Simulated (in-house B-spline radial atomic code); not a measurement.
# As⁺: density, ELF and screening along the radius

Aim: the shell structure of As⁺ in the radial density, the electron localisation function and the screened nuclear charge, under several settings.

Program: in-house B-spline radial atomic code version 1. Level of theory: several methods, spin-polarised, as named in each step; spherical all-electron atom at the radial basis limit. These are calculated values, not measurements, unless marked.

## Step 1: Starting point

| Quantity | Value |
| --- | --- |
| element | arsenic (Z = 33) |
| charge | +1 |
| electrons | 32 |
| configuration | [Ar] 3d9 4s2 4p2 5p1 |
| nucleus | point (non-relativistic runs) or finite (X2C runs) |

The outer shells:

[Ar] 3d9 4s2 4p2 5p1
```
[Ar] core
3d [↑↓][↑↓][↑↓][↑↓][↑ ]
4s [↑↓]
4p [↑ ][↑ ][  ]
5p [↑ ][  ][  ]
```

Where spins are not typed, each open shell is filled with up spins first.

## Step 2: PBE, X2C, [Ar] 3d9 4s2 4p2 5p1

Input settings:

```ini
Z = 33
electrons = 32.0
configuration = [Ar] 3d9 4s2 4p2 5p1
hamiltonian = x2c
method = pbe,pbe
spin_polarised = True
nucleus = fermi
rms_radius = 4.0968
mass_number = 75
atomic_mass = 74.921594562
speed_of_light = 137.035999084
```

The run is started by

```sh
$ python run_scf.py task.json out
```

The settings of every run stand in task.json; they run in order.

Main fields of the result record, rounded:

```text
{
  "status": "converged",
  "scf [iteration, energy, orbital gradient]": [
    [1, -2256.67282988, 0.374],
    [2, -2257.16653929, 0.212],
    [3, -2258.13281515, 0.0143],
    [4, -2258.13711022, 0.00676],
    [5, -2258.13803061, 0.00101],
    [6, -2258.1380732, 0.000226],
    [7, -2258.13807497, 0.000137],
    [8, -2258.13807545, 4.05e-05],
    [9, -2258.1380755, 4.95e-06],
    [10, -2258.1380755, 6.55e-07],
    [11, -2258.1380755, 1.85e-08]
  ],
  "energy [hartree]": {"total": -2258.1380755, "kinetic": 2309.01718704, "nuclear": -5421.14399226, "coulomb": 936.945592296, "xc": -82.9568625762},
  "orbitals [hartree, bohr; first row names the columns]": [
    ["name", "occ", "eps", "<r>", "<r^2>", "<1/r>", "r_max"],
    ["1s up", 1.0, -431.30254, 0.045104, 0.0027504, 34.174, 0.029278],
    ["1s down", 1.0, -431.2974, 0.045103, 0.0027504, 34.175, 0.029278],
    ["2s up", 1.0, -55.738833, 0.2025, 0.048426, 7.4847, 0.17006],
    ["2s down", 1.0, -55.702768, 0.20242, 0.048389, 7.4876, 0.17003],
    ["2p up", 3.0, -49.012786, 0.17713, 0.038441, 7.2302, 0.13619],
    ["2p down", 3.0, -48.983063, 0.17705, 0.038406, 7.2325, 0.13617],
    ["3s up", 1.0, -8.0459278, 0.59328, 0.40526, 2.4268, 0.51993],
    ["3s down", 1.0, -7.9850121, 0.59373, 0.40581, 2.4236, 0.52025],
    ["3p up", 3.0, -5.9584262, 0.60947, 0.43567, 2.2621, 0.51837],
    ["3p down", 3.0, -5.8972017, 0.60998, 0.43626, 2.2589, 0.51882],
    ["3d up", 5.0, -2.5255162, 0.64964, 0.52597, 1.9651, 0.46999],
    ["3d down", 4.0, -2.4607789, 0.64974, 0.52543, 1.9635, 0.47094],
    ["4s up", 1.0, -1.1868305, 1.7348, 3.414, 0.76365, 1.519],
    ["4s down", 1.0, -1.0961583, 1.7391, 3.4433, 0.76537, 1.5081],
    ["4p up", 2.0, -0.76158719, 2.0286, 4.7146, 0.64363, 1.7366],
    ["5p up", 1.0, -0.20474511, 5.5665, 34.558, 0.22783, 5.148]
  ],
  "sum_r [bohr^k]": {"-1": 165.8466, "1": 25.3477, "2": 59.33578},
  "radius_at_0.001 [bohr]": 4.515,
  "radius_enclosing_fraction [bohr]": {"0.5": 0.4932, "0.9": 1.734, "0.99": 6.266},
  "slater [hartree]": {
    "F0(3d up,3d up)": 1.4155,
    "F2(3d up,3d up)": 0.67308,
    "F4(3d up,3d up)": 0.42248,
    "F0(3d up,3d down)": 1.4151,
    "F2(3d up,3d down)": 0.67293,
    "F4(3d up,3d down)": 0.42239,
    "F0(3d up,4p up)": 0.57528,
    "F2(3d up,4p up)": 0.12226,
    "G1(3d up,4p up)": 0.042668,
    "G3(3d up,4p up)": 0.038778,
    "F0(3d up,5p up)": 0.21869,
    "F2(3d up,5p up)": 0.016592,
    "G1(3d up,5p up)": 0.0049854,
    "G3(3d up,5p up)": 0.0047339,
    "F0(3d down,3d down)": 1.4146,
    "F2(3d down,3d down)": 0.67277,
    "F4(3d down,3d down)": 0.4223,
    "F0(3d down,4p up)": 0.57527,
    "F2(3d down,4p up)": 0.1223,
    "F0(3d down,5p up)": 0.21868,
    "F2(3d down,5p up)": 0.016595,
    "F0(4p up,4p up)": 0.44466,
    "F2(4p up,4p up)": 0.23532,
    "F0(4p up,5p up)": 0.20362,
    "F2(4p up,5p up)": 0.048414,
    "G0(4p up,5p up)": 0.010923,
    "G2(4p up,5p up)": 0.014147,
    "F0(5p up,5p up)": 0.16154,
    "F2(5p up,5p up)": 0.089196
  }
}
```

Wall time 0.56 s (1 thread, shared host).

radius_at_0.001 is where the density falls to 0.001 electrons per bohr³.

The record's radial tables, every 2nd point:

| r (bohr) | 4πr²n (1/bohr) | ELF | screened charge r·V (e) | reduced gradient s | 4πr²(n↑−n↓) |
| --- | --- | --- | --- | --- | --- |
| 0.00858 | 15.14 | 0.9991 | 31.61 | 0.5141 | -0.0002339 |
| 0.0133 | 25.30 | 0.9977 | 30.89 | 0.5319 | 0.0001313 |
| 0.0207 | 36.15 | 0.9910 | 29.86 | 0.5928 | 0.002558 |
| 0.0323 | 40.77 | 0.9337 | 28.42 | 0.7013 | 0.01250 |
| 0.0502 | 35.65 | 0.5345 | 26.51 | 0.7556 | 0.04161 |
| 0.0780 | 34.11 | 0.3096 | 23.99 | 0.4224 | 0.09989 |
| 0.121 | 45.72 | 0.7055 | 20.76 | 0.3183 | 0.1780 |
| 0.189 | 41.22 | 0.7287 | 17.00 | 0.5787 | 0.3864 |
| 0.294 | 24.45 | 0.2304 | 13.02 | 0.4680 | 1.132 |
| 0.456 | 30.04 | 0.6832 | 8.785 | 0.2616 | 1.825 |
| 0.710 | 20.48 | 0.7115 | 5.330 | 0.6344 | 1.075 |
| 1.10 | 6.052 | 0.2183 | 3.389 | 0.9250 | 0.8089 |
| 1.72 | 3.009 | 0.6264 | 2.179 | 0.7329 | 1.327 |
| 2.67 | 0.9224 | 0.4155 | 1.553 | 1.698 | 0.5743 |
| 4.15 | 0.2489 | 0.04910 | 1.240 | 0.7156 | 0.2364 |
| 6.46 | 0.1812 | 0.4454 | 1.044 | 1.778 | 0.1812 |
| 10.0 | 0.01589 | 0.05764 | 1.002 | 7.255 | 0.01589 |
| 15.6 | 0.00006 | 0.00007 | 1.000 | 72.51 | 0.00006 |

## Step 3: r2SCAN, X2C, [Ar] 3d10 4s1 4p2 4d1

Input settings:

```ini
Z = 33
electrons = 32.0
configuration = [Ar] 3d10 4s1 4p2 4d1
hamiltonian = x2c
method = r2scan
spin_polarised = True
nucleus = fermi
rms_radius = 4.0968
mass_number = 75
atomic_mass = 74.921594562
speed_of_light = 137.035999084
```

From the record:

```text
{
  "status": "converged",
  "iterations": 8,
  "energy [hartree]": {"total": -2259.6997871, "kinetic": 2310.37300059, "nuclear": -5437.95335895, "coulomb": 951.842522812, "xc": -83.961951563},
  "orbitals [hartree, bohr; first row names the columns]": [
    ["name", "occ", "eps", "<r>"],
    ["1s up", 1.0, -431.95117, 0.045111],
    ["1s down", 1.0, -431.94171, 0.045111],
    ["2s up", 1.0, -55.605458, 0.20222],
    ["2s down", 1.0, -55.602856, 0.20222],
    ["2p up", 3.0, -48.755841, 0.17706],
    ["2p down", 3.0, -48.749134, 0.17707],
    ["3s up", 1.0, -7.7465968, 0.59712],
    ["3s down", 1.0, -7.7362567, 0.5972],
    ["3p up", 3.0, -5.5999609, 0.61658],
    ["3p down", 3.0, -5.5877305, 0.61587],
    ["3d up", 5.0, -2.086252, 0.67754],
    ["3d down", 5.0, -2.0645276, 0.66803],
    ["4s up", 1.0, -1.0756105, 1.8284],
    ["4p up", 2.0, -0.66706409, 2.1613],
    ["4d up", 1.0, -0.188787, 3.8563]
  ],
  "sum_r [bohr^k]": {"-1": 166.3532, "1": 23.184, "2": 41.64893}
}
```

Wall time 0.77 s (1 thread, shared host).

Meta-GGA runs start from a PBE run whose iterations are not counted.

The record's radial tables, every 4th point:

| r (bohr) | 4πr²n (1/bohr) | ELF | screened charge r·V (e) | reduced gradient s | 4πr²(n↑−n↓) |
| --- | --- | --- | --- | --- | --- |
| 0.00781 | 13.34 | 0.9992 | 31.73 | 0.5148 | 0.009780 |
| 0.0183 | 33.38 | 0.9943 | 30.17 | 0.5708 | 0.02324 |
| 0.0429 | 38.12 | 0.7366 | 27.23 | 0.7636 | 0.02970 |
| 0.101 | 40.41 | 0.5282 | 22.11 | 0.2898 | 0.1231 |
| 0.236 | 30.97 | 0.4351 | 14.89 | 0.6600 | -0.01880 |
| 0.553 | 29.94 | 0.7715 | 6.788 | 0.3837 | 0.2076 |
| 1.30 | 3.786 | 0.1652 | 2.641 | 0.9749 | 1.366 |
| 3.04 | 0.7982 | 0.3244 | 1.246 | 1.389 | 0.7957 |
| 7.12 | 0.03635 | 0.01235 | 1.005 | 4.463 | 0.03635 |

## Step 4: LDA (VWN5), X2C, [Ar] 3d10 4s2 4p1 5p1

Input settings:

```ini
Z = 33
electrons = 32.0
configuration = [Ar] 3d10 4s2 4p1 5p1
hamiltonian = x2c
method = lda,vwn
spin_polarised = True
nucleus = fermi
rms_radius = 4.0968
mass_number = 75
atomic_mass = 74.921594562
speed_of_light = 137.035999084
```

From the record:

```text
{
  "status": "converged",
  "iterations": 9,
  "energy [hartree]": {"total": -2256.56649718, "kinetic": 2306.27659434, "nuclear": -5432.5174735, "coulomb": 950.024468224, "xc": -80.350086241},
  "orbitals [hartree, bohr; first row names the columns]": [
    ["name", "occ", "eps", "<r>"],
    ["1s up", 1.0, -430.02357, 0.045166],
    ["1s down", 1.0, -430.02102, 0.045166],
    ["2s up", 1.0, -55.08298, 0.20281],
    ["2s down", 1.0, -55.081567, 0.20281],
    ["2p up", 3.0, -48.431833, 0.17723],
    ["2p down", 3.0, -48.429643, 0.17723],
    ["3s up", 1.0, -7.5463222, 0.59949],
    ["3s down", 1.0, -7.5431149, 0.59935],
    ["3p up", 3.0, -5.4883231, 0.61795],
    ["3p down", 3.0, -5.4845439, 0.61762],
    ["3d up", 5.0, -2.0903141, 0.67714],
    ["3d down", 5.0, -2.0843988, 0.67486],
    ["4s up", 1.0, -1.0655092, 1.8134],
    ["4s down", 1.0, -1.0272168, 1.8104],
    ["4p up", 1.0, -0.67292049, 2.1666],
    ["5p up", 1.0, -0.19698645, 5.7561]
  ],
  "sum_r [bohr^k]": {"-1": 166.1842, "1": 24.77124, "2": 59.57474}
}
```

Run time: 0.45 s. Hardware: 1 thread, shared host.

Fields along the radius, from the same record (one point in 4):

| r (bohr) | 4πr²n (1/bohr) | ELF | screened charge r·V (e) | reduced gradient s | 4πr²(n↑−n↓) |
| --- | --- | --- | --- | --- | --- |
| 0.00865 | 15.24 | 0.9991 | 31.60 | 0.5140 | -0.0001054 |
| 0.0210 | 36.34 | 0.9906 | 29.81 | 0.5953 | 0.001285 |
| 0.0509 | 35.40 | 0.5190 | 26.42 | 0.7526 | 0.01946 |
| 0.123 | 45.89 | 0.7145 | 20.56 | 0.3239 | 0.04256 |
| 0.299 | 24.70 | 0.2361 | 12.69 | 0.4406 | 0.02757 |
| 0.726 | 20.51 | 0.7115 | 4.897 | 0.6235 | -0.007302 |
| 1.76 | 2.393 | 0.4715 | 2.055 | 0.8814 | 0.6281 |
| 4.27 | 0.2223 | 0.05129 | 1.244 | 0.5478 | 0.2084 |
| 10.4 | 0.01435 | 0.05327 | 1.001 | 7.750 | 0.01435 |

## Step 5: PBE, non-rel., [Ar] 3d10 4s2 4p1 5d1

Input settings:

```ini
Z = 33
electrons = 32.0
configuration = [Ar] 3d10 4s2 4p1 5d1
hamiltonian = nr
method = pbe,pbe
spin_polarised = True
```

From the record:

```text
{
  "status": "converged",
  "iterations": 11,
  "energy [hartree]": {"total": -2234.64200389, "kinetic": 2233.28440789, "nuclear": -5326.41313159, "coulomb": 940.647029833, "xc": -82.1603100189},
  "orbitals [hartree, bohr; first row names the columns]": [
    ["name", "occ", "eps", "<r>"],
    ["1s up", 1.0, -424.72725, 0.04638],
    ["1s down", 1.0, -424.72532, 0.04638],
    ["2s up", 1.0, -53.819165, 0.20669],
    ["2s down", 1.0, -53.818144, 0.20669],
    ["2p up", 3.0, -48.196903, 0.17881],
    ["2p down", 3.0, -48.195046, 0.17881],
    ["3s up", 1.0, -7.4000575, 0.60913],
    ["3s down", 1.0, -7.3972191, 0.60902],
    ["3p up", 3.0, -5.5017202, 0.62174],
    ["3p down", 3.0, -5.4984179, 0.62148],
    ["3d up", 5.0, -2.1730885, 0.67343],
    ["3d down", 5.0, -2.1679213, 0.6712],
    ["4s up", 1.0, -1.0905308, 1.8427],
    ["4s down", 1.0, -1.0456585, 1.8381],
    ["4p up", 1.0, -0.71785234, 2.1588],
    ["5d up", 1.0, -0.12113726, 8.6235]
  ],
  "sum_r [bohr^k]": {"-1": 161.4065, "1": 27.71306, "2": 105.7938}
}
```

It took 0.37 s on 1 thread, shared host.

Fields along the radius, from the same record (one point in 4):

| r (bohr) | 4πr²n (1/bohr) | ELF | screened charge r·V (e) | reduced gradient s | 4πr²(n↑−n↓) |
| --- | --- | --- | --- | --- | --- |
| 0.00959 | 15.18 | 0.9989 | 31.49 | 0.4503 | -0.0001677 |
| 0.0241 | 37.37 | 0.9855 | 29.46 | 0.5976 | 0.001432 |
| 0.0604 | 33.35 | 0.3632 | 25.57 | 0.6790 | 0.02247 |
| 0.152 | 47.18 | 0.7906 | 18.85 | 0.4196 | 0.02189 |
| 0.381 | 26.97 | 0.4322 | 10.36 | 0.2149 | 0.08277 |
| 0.956 | 9.906 | 0.4316 | 3.680 | 0.9098 | 0.05807 |
| 2.40 | 1.193 | 0.6520 | 1.786 | 1.348 | 0.4938 |
| 6.03 | 0.06461 | 0.01404 | 1.286 | 2.064 | 0.06441 |
| 15.1 | 0.01066 | 0.006867 | 1.001 | 7.886 | 0.01066 |

## Step 6: Results

| run | total energy (hartree) | highest level (eV) | radius holding 50 / 90 / 99 % (bohr) | radius at n = 0.001 (bohr) | ELF minima on the full grid (bohr) |
| --- | --- | --- | --- | --- | --- |
| PBE, X2C, [Ar] 3d9 4s2 4p2 5p1 | -2258.1381 | -5.571 | 0.493 / 1.73 / 6.27 | 4.51 | 0.078, 0.29, 1.1, 3.3 |
| r2SCAN, X2C, [Ar] 3d10 4s1 4p2 4d1 | -2259.6998 | -5.137 | 0.491 / 1.63 / 4.52 | 4.42 | 0.066, 0.29, 1.3 |
| LDA (VWN5), X2C, [Ar] 3d10 4s2 4p1 5p1 | -2256.5665 | -5.360 | 0.491 / 1.58 / 6.53 | 4.18 | 0.064, 0.30, 1.4, 3.4 |
| PBE, non-rel., [Ar] 3d10 4s2 4p1 5d1 | -2234.6420 | -3.296 | 0.493 / 1.60 / 9.83 | 3.63 | 0.076, 0.30, 1.2, 4.8 |

What this shows: In the first run ELF has 4 minima on the grid, which mark the borders between shells. On the record's full grid the screened charge (r times the electrostatic potential) falls from 32.9 near the nucleus to 1.00 at 20 bohr; far out it tends to the net charge, 1. The radius that holds 99 % of the electrons runs from 4.52 bohr (r2SCAN, X2C, [Ar] 3d10 4s1 4p2 4d1) to 9.83 bohr (PBE, non-rel., [Ar] 3d10 4s2 4p1 5d1). The grid is coarse (about 25 % a step), so the places of minima are rough. For X2C runs ELF uses the non-relativistic kinetic energy density, and the fields carry no picture-change correction.
